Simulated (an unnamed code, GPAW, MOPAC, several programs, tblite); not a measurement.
SbSCl (Janus 1T monolayer) from semi-empirical methods to plane-wave DFT

SbSCl as a Janus 1T monolayer, relaxed with r2SCAN in the unnamed code, was computed with several methods. The sheet's in-plane cell has a = 3.917 Å, b = 3.917 Å (γ = 120.0°), and its outermost atoms lie 3.15 Å apart along the normal. Sb has 3 S at 2.66 Å and 3 Cl at 2.86 Å; S has 3 Sb at 2.66 Å; Cl has 3 Sb at 2.86 Å. Spin-unpolarised throughout. Whether this structure exists isn't addressed.

```xyz
3
Lattice="3.9165 0.0000 0.0000 -1.9583 3.3918 0.0000 0.0000 0.0000 29.6064" Properties=species:S:1:pos:R:3 pbc="T T F"
Sb    0.0000    0.0000    9.1133
S     0.0000    2.2612   10.5193
Cl    1.9583    1.1306    7.3674
```
Two periodic directions, a and b.

Gaps and times are for a single point on this cell. Times are rough, from shared hosts (Arm Neoverse V2), and each method has its own mesh and cell size. PM6 (MOPAC), PM7 (MOPAC), GFN1-xTB (tblite), GFN2-xTB (tblite) treat a cluster of cells at its zone centre, which samples few k points: where these miss a band edge, the gap comes out too large for that reason alone. Gaps from k meshes are read at a limited set of points (mesh, symmetry points, PBE's band edges), so each method's own least gap may be somewhat smaller. xTB and the PM methods were fitted mostly to molecules, and can miss a solid's gap by electronvolts. Minimal bases can be far off for gaps. GLLB-SC's gap includes the derivative discontinuity. d marks a direct gap, i an indirect one (no mark: not told apart), a dash a value that wasn't computed or didn't pass its checks.

```csv
method,kind,gap (eV),atoms computed,processor time
GFN1-xTB (tblite),tight binding,2.70,27,
GFN2-xTB (tblite),tight binding,1.72,27,
PM6 (MOPAC),semi-empirical,4.02,27,
PM7 (MOPAC),semi-empirical,5.21,27,
light PBE (260 eV and a coarse mesh),light plane-wave,1.44 i,3,3.8 s
PBE/single zeta (GPAW),small basis,1.19 i,3,
PBE,semilocal,1.42 i,3,16 s
r2SCAN,semilocal,1.66 i,3,45 s
GLLB-SC (GPAW),model potential,2.58,3,
```

Against r2SCAN (1.66 eV) and with closed or daggered gaps left aside, the nearest gap at the points sampled is that of GFN2-xTB (tblite) (+0.06 eV) and the farthest that of PM7 (MOPAC) (+3.55 eV). r2SCAN is only a yardstick of convenience: semilocal gaps usually lie below measured ones, which GLLB-SC and hybrids aim to mend.

Spin-orbit coupling is left out, which matters wherever the heavy atoms make up the band edges.
